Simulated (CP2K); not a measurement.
# BSi2NH7F (SMILES B[SiH2][SiH](N)F): a chain of runs

Wanted: a geometry optimisation (MNDO), then a structure relaxation of BSi2NH7F. 

The results are computed with CP2K 2026.2.

4 further runs of the same task are left out: 4 set aside as unsound or not needed.

### Step 1. The molecule

BSi2NH7F has 12 atoms, charge 0, and is taken as a singlet. As SMILES, `B[SiH2][SiH](N)F`. Geometry: a rough force-field guess. This is one conformer, not always the lowest. The run starts from this shape.

Bond lengths: B1–Si2 1.942 Å, Si2–Si3 2.210 Å, Si3–N4 1.768 Å, Si3–F5 1.711 Å, B1–H6 1.115 Å, B1–H7 1.223 Å, Si2–H8 1.429 Å, Si2–H9 1.471 Å, Si3–H10 1.438 Å, N4–H11 0.981 Å, N4–H12 1.068 Å. Some angles: B1–Si2–Si3 107.8°, Si2–Si3–N4 112.3°, Si2–Si3–F5 109.7°, N4–Si3–F5 106.2°, B1–Si2–H8 111.4°, B1–Si2–H9 108.6°, Si3–Si2–H8 108.6°, Si3–Si2–H9 110.2°, Si2–B1–H6 124.0°, Si2–B1–H7 116.9°.

### Step 2. A structure relaxation at MNDO (run 1)

The input, run.inp:

```
&GLOBAL
 PROJECT_NAME run
 RUN_TYPE GEO_OPT
 PRINT_LEVEL LOW
&END GLOBAL

&FORCE_EVAL
 METHOD QUICKSTEP
 &DFT
  &QS
   METHOD MNDO
   EPS_DEFAULT 1.0E-10
   &SE
    &COULOMB
     CUTOFF [angstrom] 50
     RC_RANGE [angstrom] 0
    &END COULOMB
    &EXCHANGE
     CUTOFF [angstrom] 50
     RC_RANGE [angstrom] 0
    &END EXCHANGE
   &END SE
  &END QS
  &POISSON
   PERIODIC NONE
   POISSON_SOLVER ANALYTIC
  &END POISSON
  &SCF
   SCF_GUESS ATOMIC
   EPS_SCF 1.0E-07
   MAX_SCF 100
   ADDED_MOS 2
   &DIAGONALIZATION
    ALGORITHM STANDARD
   &END DIAGONALIZATION
   &MIXING
    METHOD DIRECT_P_MIXING
    ALPHA 0.4
   &END MIXING
  &END SCF
  &PRINT
   &MOMENTS
    PERIODIC F
    REFERENCE COM
    MAX_MOMENT 1
   &END MOMENTS
   &MULLIKEN OFF
   &END MULLIKEN
   &HIRSHFELD OFF
   &END HIRSHFELD
  &END PRINT
 &END DFT
 &SUBSYS
  &CELL
   ABC 16.3 16.9 16.5
   PERIODIC NONE
  &END CELL
  &COORD
   B      7.046000     9.804600     9.748700
   Si     7.192000     9.589300     7.824100
   Si     8.849100     8.181400     7.427000
   N      8.607200     6.620800     8.221000
   F     10.308400     8.815300     8.056800
   H      7.718500     9.305200    10.484600
   H      6.181500    10.567600    10.155200
   H      5.991600     9.048900     7.267700
   H      7.486100    10.900600     7.225200
   H      9.035900     7.983300     6.015400
   H      9.353200     5.999400     8.077700
   H      8.512800     6.796400     9.269800
  &END COORD
 &END SUBSYS
&END FORCE_EVAL

&MOTION
 &GEO_OPT
  OPTIMIZER LBFGS
  MAX_ITER 100
  MAX_FORCE 4.5E-04
  RMS_FORCE 3.0E-04
 &END GEO_OPT
 &PRINT
  &TRAJECTORY
   &EACH
    GEO_OPT 1
   &END EACH
  &END TRAJECTORY
  &FORCES ON
   &EACH
    GEO_OPT 1
   &END EACH
  &END FORCES
  &RESTART OFF
  &END RESTART
  &RESTART_HISTORY OFF
  &END RESTART_HISTORY
 &END PRINT
&END MOTION
```

Command:

```sh
$ OMP_NUM_THREADS=1 cp2k.psmp -i run.inp -o run.out
```

The log of the run:

```text
CP2K| version string:                                       CP2K version 2026.2
[...]
 GLOBAL| Method name                                                        CP2K
[...]
 GLOBAL| Run type                                                        GEO_OPT
[...]
                             - Atoms:                                         12
[...]
                             - Spherical basis functions:                     27
[...]
 Number of electrons:                                                         30
[...]
     1 P_Mix/Diag. 0.40E+00    0.0     0.89227434       -31.3253883941 -3.13E+01
[...]
  *** SCF run converged in    27 steps ***
[...]
 ENERGY| Total FORCE_EVAL ( QS ) energy [hartree]            -37.932244907404325
[...]
 OPT| Step number                                                              1
[...]
 OPT| Total energy [hartree]                                      -37.9497784470
[...]
 OPT| Step number                                                             70
[...]
 OPT| Total energy [hartree]                                      -37.9602530817
[...]
 OPT| Step number                                                             71
[...]
 OPT| Total energy [hartree]                                      -37.9602570833
[...]
 ***                    GEOMETRY OPTIMIZATION COMPLETED                      ***
[...]
    17 DIIS/Diag.  0.12E-06    0.0     0.00000003       -37.9602570833 -1.49E-13
  *** SCF run converged in    17 steps ***
  Core-core repulsion energy [eV]:                           1947.71018536093879
  Core Hamiltonian energy [eV]:                             -1660.05090283513937
  Two-electron integral energy [eV]:                        -2641.22081862449386
  Electronic energy [eV]:                                   -2980.66131214738607
  Total energy [eV]:                                        -1032.95112678644750
  Atomic reference energy [eV]:                              1029.40847216677844
  Heat of formation [kcal/mol]:                               -81.69556278150272
[...]
 SE_DIPOLE| Moment [Debye]          0.48803403       0.70283581       0.95997856
 SE_DIPOLE| Derivative [a.u.]       0.00000000       0.00000000       0.00000000
 ENERGY| Total FORCE_EVAL ( QS ) energy [hartree]            -37.960257083271010
[...]
```

Run time: 4.2 s. Hardware: 1 thread of Arm Neoverse N1, shared host; peak memory 0.14 GiB.

Steps, from the record of the run:

```
step  energy from the first frame kept (eV)  largest force (eV/Å)
   1                                 0.0000                1.6537
   4                                -0.2081                0.5881
   7                                -0.2345                0.3070
  10                                -0.2498                0.0775
  13                                -0.2542                0.1314
  16                                -0.2627                0.2153
  19                                -0.2660                0.2269
  22                                -0.2687                0.0972
  25                                -0.2714                0.0796
  28                                -0.2724                0.1179
  31                                -0.2735                0.0864
  34                                -0.2758                0.0584
  37                                -0.2770                0.0957
  40                                -0.2776                0.0437
  43                                -0.2782                0.0450
  46                                -0.2794                0.0871
  49                                -0.2815                0.0842
  52                                -0.2830                0.0793
  55                                -0.2836                0.0347
  58                                -0.2842                0.0471
  61                                -0.2843                0.0305
  64                                -0.2845                0.0224
  67                                -0.2848                0.0544
  70                                -0.2850                0.0970
  72                                -0.2851                0.0165
```

After the run. Bond lengths: B1–Si2 1.897 Å, Si2–Si3 2.203 Å, Si3–N4 1.723 Å, Si3–F5 1.601 Å, B1–H6 1.159 Å, B1–H7 1.158 Å, Si2–H8 1.381 Å, Si2–H9 1.381 Å, Si3–H10 1.389 Å, N4–H11 0.991 Å, N4–H12 0.991 Å. Some angles: B1–Si2–Si3 116.3°, Si2–Si3–N4 111.2°, Si2–Si3–F5 115.3°, N4–Si3–F5 104.9°, B1–Si2–H8 106.2°, B1–Si2–H9 106.2°, Si3–Si2–H8 109.6°, Si3–Si2–H9 109.8°, Si2–B1–H6 124.8°, Si2–B1–H7 123.1°.

### Step 3. A geometry optimisation at MNDO (run 2)

The input, mol.inp:

```
&GLOBAL
   PROJECT mol
   RUN_TYPE GEO_OPT
   PRINT_LEVEL LOW
&END

&FORCE_EVAL
   METHOD QUICKSTEP
   &DFT
      CHARGE 0
      MULTIPLICITY 1
      &QS
         METHOD MNDO
         EPS_DEFAULT 1.0E-10
         &SE
            &COULOMB
               CUTOFF [angstrom] 50
               RC_RANGE [angstrom] 0
            &END
            &EXCHANGE
               CUTOFF [angstrom] 50
               RC_RANGE [angstrom] 0
            &END
         &END
      &END
      &POISSON
         PERIODIC NONE
         POISSON_SOLVER ANALYTIC
      &END
      &SCF
         SCF_GUESS ATOMIC
         EPS_SCF 1.0E-07
         MAX_SCF 100
         ADDED_MOS 2
         &DIAGONALIZATION
            ALGORITHM STANDARD
         &END
         &MIXING
            METHOD DIRECT_P_MIXING
            ALPHA 0.4
         &END
      &END
      &PRINT
         &MOMENTS
            PERIODIC F
            REFERENCE COM
            MAX_MOMENT 1
         &END
         &MULLIKEN OFF
         &END
         &HIRSHFELD OFF
         &END
      &END
   &END
   &SUBSYS
      &CELL
         ABC [angstrom] 16.3 16.9 16.4
         PERIODIC NONE
      &END
      &COORD
         B      7.046000     9.804600     9.741038
         Si     7.192000     9.589300     7.816437
         Si     8.849100     8.181400     7.419337
         N      8.607200     6.620800     8.213338
         F     10.308400     8.815300     8.049137
         H      7.138706    10.783021    10.267634
         H      6.800161     8.799493    10.392262
         H      5.991600     9.048900     7.260037
         H      7.486100    10.900600     7.217537
         H      9.035900     7.983300     6.007737
         H      9.353200     5.999400     8.070038
         H      8.512800     6.796400     9.262138
      &END
   &END
&END

&MOTION
   &GEO_OPT
      OPTIMIZER LBFGS
      MAX_ITER 100
      MAX_FORCE 4.5E-04
      RMS_FORCE 3.0E-04
   &END
   &PRINT
      &TRAJECTORY
         &EACH
            GEO_OPT 1
         &END
      &END
      &FORCES ON
         &EACH
            GEO_OPT 1
         &END
      &END
      &RESTART OFF
      &END
      &RESTART_HISTORY OFF
      &END
   &END
&END
```

Command:

```sh
$ OMP_NUM_THREADS=1 cp2k.psmp -i mol.inp > mol.out 2>&1
```

The log of the run:

```text
CP2K| version string:                                       CP2K version 2026.2
 CP2K| Input file name                                                   mol.inp

 GLOBAL| Basis set file name                                           BASIS_SET
 GLOBAL| Potential file name                                           POTENTIAL
 GLOBAL| Coordinate file name                                      __STD_INPUT__
 GLOBAL| Method name                                                        CP2K
 GLOBAL| Project name                                                        mol
 GLOBAL| Run type                                                        GEO_OPT
 GLOBAL| FFT library                                                       FFTW3
 GLOBAL| Diagonalization library                                       ScaLAPACK
 GLOBAL| Global print level                                                  LOW
 GLOBAL| Total number of message passing processes                             1
 GLOBAL| Number of threads for this process                                    1
 GLOBAL| CPU model name                                                  UNKNOWN

 GENERATE|  Preliminary Number of Bonds generated:                             0
 GENERATE|  Achieved consistency in connectivity generation.

                                   2008 - 2015

 SEMIEMPIRICAL|                             Coulomb Integral cutoff/taper values
 SEMIEMPIRICAL| Cutoff [a.u.]                                             94.486
 SEMIEMPIRICAL| Taper  [a.u.]                                             94.486
 SEMIEMPIRICAL| Range  [a.u.]                                              0.000

[... 244 lines left out ...]
 OPT| Convergence limit for RMS gradient                            0.0003000000
[... 218 lines left out ...]
  *** SCF run converged in    20 steps ***
[... 171 lines left out ...]
 SE_DIPOLE| Dipole type                                             non-periodic
[... 161 lines left out ...]
 SE_DIPOLE| Derivative [a.u.]       0.00000000       0.00000000       0.00000000
[... 179 lines left out ...]
 OPT| Maximum step size is converged                                          NO
[... 169 lines left out ...]
 OPT| Convergence limit for maximum gradient                        0.0004500000
[... 167 lines left out ...]
 OPT| RMS gradient is converged                                               NO
[... 215 lines left out ...]
  Heat of formation [kcal/mol]:                               -82.77856074143749
[... 166 lines left out ...]
 SE_DIPOLE| Moment [Debye]          0.44730350       1.08318904       1.28161587
[... 178 lines left out ...]
 OPT| Convergence limit for maximum step size                       0.0030000000
[... 170 lines left out ...]
 OPT| RMS step size is converged                                              NO
[... 167 lines left out ...]
 OPT| Convergence limit for RMS gradient                            0.0003000000
[... 207 lines left out ...]
 OPT| Maximum step size is converged                                          NO
[... 169 lines left out ...]
 OPT| Convergence limit for maximum gradient                        0.0004500000
[... 166 lines left out ...]
 OPT| RMS gradient is converged                                              YES
[... 1 line left out ...]
 OPT| Estimated peak process memory after this step [MiB]                    139

 *** MAXIMUM NUMBER OF OPTIMIZATION STEPS REACHED ***
 ***        EXITING GEOMETRY OPTIMIZATION         ***

 write_final_structure: Optimization not yet converged, writing XYZ file anyway:
  mol-FINAL-1_100.xyz

 write_final_structure: Optimization not yet converged, writing CIF file anyway:
  mol-FINAL-1_100.cif

 write_final_structure: Done!

 MEMORY| Estimated peak process memory [MiB]                                 139

 -------------------------------------------------------------------------------
 -                                                                             -
 -                                T I M I N G                                  -
 -                                                                             -
 -------------------------------------------------------------------------------
 SUBROUTINE                       CALLS  ASD         SELF TIME        TOTAL TIME
                                MAXIMUM       AVERAGE  MAXIMUM  AVERAGE  MAXIMUM
 CP2K                                 1  1.0    0.004    0.004    5.013    5.013
 cp_geo_opt                           1  2.0    0.000    0.000    5.003    5.003
 geoopt_lbfgs                         1  3.0    0.003    0.003    5.002    5.002
 cp_opt_gopt_step                   100  4.0    0.019    0.019    4.998    4.998
 cp_eval_at                         108  5.0    0.019    0.019    4.951    4.951
 qs_forces                          108  6.0    0.012    0.012    4.928    4.928
 qs_energies                        108  7.0    0.005    0.005    4.613    4.613
 scf_env_do_scf                     108  8.0    0.005    0.005    4.264    4.264
 scf_env_do_scf_inner_loop         1904  9.0    0.146    0.146    4.258    4.258
 qs_scf_new_mos                    1904 10.0    0.026    0.026    2.874    2.874
 calculate_dm_sparse               2011 11.0    0.013    0.013    1.829    1.829
 cp_dbcsr_plus_fm_fm_t             2011 12.0    0.028    0.028    1.808    1.808
 dbcsr_multiply_generic            2011 13.0    0.091    0.091    1.379    1.379
 rebuild_ks_matrix                 2012 10.8    0.005    0.005    1.079    1.079
 build_se_fock_matrix              2012 11.8    0.029    0.029    1.074    1.074
 -------------------------------------------------------------------------------

 -------------------------------------------------------------------------------
```

It took 5.4 s on 1 thread of Arm Neoverse N1, shared host; peak memory 0.14 GiB.

The iterations ended before the threshold was met.

### Step 4. Summary of results

```
                            quantity                      value
run 1, MNDO: total energy at the end               -37.96026 Eh
          run 1, MNDO: dipole moment                     1.29 D
      run 1, MNDO: heat of formation             -81.7 kcal/mol
                         run 2, MNDO  no result (not converged)
```

In words: The optimisation (run 1, MNDO) took 71 steps. 1 of the 2 runs did not end normally.
